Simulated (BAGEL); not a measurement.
# B2SiH5F (SMILES B[SiH2]BF): HF/STO-3G (density fitting with qzvpp-jkfit)

Aim: the electronic atomisation energy of B2SiH5F at HF/STO-3G (density fitting with qzvpp-jkfit), from 5 runs. 

The calculation is run with BAGEL 1.2.2.

16 further runs of the same task are left out: 16 set aside as unsound or not needed.

### 1 The molecule

B2SiH5F: 9 atoms, total charge 0, spin state singlet. SMILES: `B[SiH2]BF`. The shape is that of a GFN2-xTB optimisation. This is one conformer, not always the lowest.

Bond lengths: B1–Si2 1.953 Å, Si2–B3 1.984 Å, B3–F4 1.318 Å, B1–H5 1.171 Å, B1–H6 1.170 Å, Si2–H7 1.478 Å, Si2–H8 1.478 Å, B3–H9 1.179 Å. Some angles: B1–Si2–B3 105.2°, Si2–B3–F4 119.4°, B1–Si2–H7 114.5°, B1–Si2–H8 114.8°, B3–Si2–H7 110.1°, B3–Si2–H8 109.9°, Si2–B1–H5 121.4°, Si2–B1–H6 121.6°, Si2–B3–H9 126.6°, F4–B3–H9 113.9°.

### 2 The energy at HF/STO-3G (density fitting with qzvpp-jkfit)

Contents of input.json:

```json
{ "bagel": [

{
  "title": "molecule",
  "basis": "sto-3g",
  "df_basis": "qzvpp-jkfit",
  "angstrom": "true",
  "geometry": [
    { "atom": "B", "xyz": [      -0.964080,       1.319810,       0.009850 ] },
    { "atom": "Si", "xyz": [       0.695180,       0.310200,      -0.193090 ] },
    { "atom": "B", "xyz": [       0.220770,      -1.565380,       0.246580 ] },
    { "atom": "F", "xyz": [      -0.490240,      -2.270120,      -0.610130 ] },
    { "atom": "H", "xyz": [      -1.332200,       1.683980,       1.060410 ] },
    { "atom": "H", "xyz": [      -1.680900,       1.508430,      -0.894960 ] },
    { "atom": "H", "xyz": [       1.294080,       0.379250,      -1.542630 ] },
    { "atom": "H", "xyz": [       1.807010,       0.763830,       0.667760 ] },
    { "atom": "H", "xyz": [       0.450370,      -2.130000,       1.256210 ] }
  ]
},

{ "title": "hf" },

{ "title": "print", "file": "orbitals.molden", "orbitals": "true" }

]}
```

Started as:

```
$ BAGEL_NUM_THREADS=1 BAGEL input.json > input.out
```

What it wrote:

```text
* using 1 threads per process

  ===============================================================
  ===============================================================

  *** Geometry ***

  { "atom" : "B", "xyz" : [     -1.821847,      2.494079,      0.018614 ] },
  { "atom" : "Si", "xyz" : [      1.313700,      0.586193,     -0.364887 ] },
  { "atom" : "B", "xyz" : [      0.417195,     -2.958139,      0.465969 ] },
  { "atom" : "F", "xyz" : [     -0.926419,     -4.289905,     -1.152979 ] },
  { "atom" : "H", "xyz" : [     -2.517493,      3.182261,      2.003884 ] },
  { "atom" : "H", "xyz" : [     -3.176441,      2.850520,     -1.691229 ] },
  { "atom" : "H", "xyz" : [      2.445457,      0.716679,     -2.915148 ] },
  { "atom" : "H", "xyz" : [      3.414754,      1.443430,      1.261884 ] },
  { "atom" : "H", "xyz" : [      0.851076,     -4.025117,      2.373893 ] },

  Number of auxiliary basis functions:      445

  Since a DF basis is specified, we compute 2- and 3-index integrals:
    o Being stored without compression. Storage requirement is 0.003 GB

  Number of basis functions:       29
  Number of electrons      :       38

    * METHOD: MOLECULE                             0.13

  *** RHF ***

  === Nuclear Repulsion ===
   129.0067475145

      * DIIS with orbital gradients will be used.

  === RHF iteration (sto-3g) ===
      0       -435.22995854          0.01592573           0.02
      1       -435.30711882          0.00462445           0.02
      2       -435.31299624          0.00114783           0.02
      3       -435.31355569          0.00011854           0.02
      4       -435.31356240          0.00004243           0.02
      5       -435.31356331          0.00001253           0.02
      6       -435.31356339          0.00000465           0.02
      7       -435.31356340          0.00000070           0.02
      8       -435.31356340          0.00000021           0.02
      9       -435.31356340          0.00000008           0.02
     10       -435.31356340          0.00000003           0.01
     11       -435.31356340          0.00000001           0.02
    * SCF iteration converged.

    * Permanent dipole moment:
           (    0.004104,    -0.084514,    -0.043327) a.u.

    * METHOD: HF                                   0.28

    * METHOD: PRINT                                0.00

  ===============================================================
```

Wall time 0.6 s (1 thread of Arm Neoverse V2, shared host).

### 3 The B atom

Contents of job.json:

```json
{ "bagel" : [

{
  "title" : "molecule",
  "basis" : "sto-3g",
  "df_basis" : "qzvpp-jkfit",
  "angstrom" : true,
  "geometry" : [
    { "atom" : "B", "xyz" : [       0.000000,       0.000000,       0.000000 ] }
  ]
},

{
  "title" : "uhf",
  "nopen" : 1
},

{
  "title" : "print",
  "file" : "orbitals.molden",
  "orbitals" : true
}

]}
```

Run the same way, it converges to -24.14912 Eh (log not shown).

### 4 The F atom

Contents of input.json:

```json
{ "bagel" : [

{
  "title" : "molecule",
  "basis" : "sto-3g",
  "df_basis" : "qzvpp-jkfit",
  "angstrom" : "true",
  "geometry" : [
    { "atom" : "F", "xyz" : [    0.000000,    0.000000,    0.000000 ] }
  ]
},
{ "title" : "uhf", "nopen" : 1 },
{ "title" : "print", "file" : "orbitals.molden", "orbitals" : "true" }

]}
```

Run the same way, it converges to -97.98659 Eh (log not shown).

### 5 The H atom at the same level

Contents of hf.json:

```json
{ "bagel" : [

{
  "title" : "molecule",
  "basis" : "sto-3g",
  "df_basis" : "qzvpp-jkfit",
  "angstrom" : true,
  "geometry" : [
    { "atom" : "H", "xyz" : [    0.000000,    0.000000,    0.000000 ] }
  ]
},
{
  "title" : "uhf",
  "nopen" : 1
},
{
  "title" : "print",
  "file" : "orbitals.molden",
  "orbitals" : true
}

]}
```

Run the same way, it converges to -0.46658 Eh (log not shown).

### 6 The Si atom, same level

Contents of hf.json:

```json
{ "bagel" : [

{
  "title" : "molecule",
  "basis" : "sto-3g",
  "df_basis" : "qzvpp-jkfit",
  "angstrom" : true,
  "geometry" : [
    { "atom" : "Si", "xyz" : [    0.000000,    0.000000,    0.000000 ] }
  ]
},
{ "title" : "uhf", "nopen" : 2 },
{ "title" : "print", "file" : "orbitals.molden", "orbitals" : true }

]}
```

Run the same way, it converges to -285.46647 Eh (log not shown).

### 7 Outcome

At HF/STO-3G (density fitting with qzvpp-jkfit):

| quantity | value |
| --- | --- |
| molecule: total energy | -435.31356 Eh |
| molecule: dipole moment | 0.24 D |
| molecule: HOMO energy | -8.64 eV |
| molecule: LUMO energy | 5.89 eV |
| molecule: HOMO–LUMO gap | 14.52 eV |
| B atom: total energy | -24.14912 Eh |
| B atom: dipole moment | 0.00 D |
| B atom: ⟨S²⟩ | 0.750 |
| F atom: total energy | -97.98659 Eh |
| F atom: dipole moment | 0.00 D |
| F atom: ⟨S²⟩ | 0.750 |
| H atom: total energy | -0.46658 Eh |
| H atom: dipole moment | 0.00 D |
| H atom: ⟨S²⟩ | 0.750 |
| Si atom: total energy | -285.46647 Eh |
| Si atom: dipole moment | 0.00 D |
| Si atom: ⟨S²⟩ | 2.000 |
| electronic atomisation energy | 33.453 eV |

What this shows: Taking the molecule apart into free atoms costs 33.45 eV (3228 kJ/mol), before zero-point energy and without spin-orbit coupling. Hartree–Fock lacks the correlation of the bonding pairs, which as a rule makes this value much too low; in minimal bases other errors can mask that. In a minimal basis such a difference can be off by several eV, whatever the method.
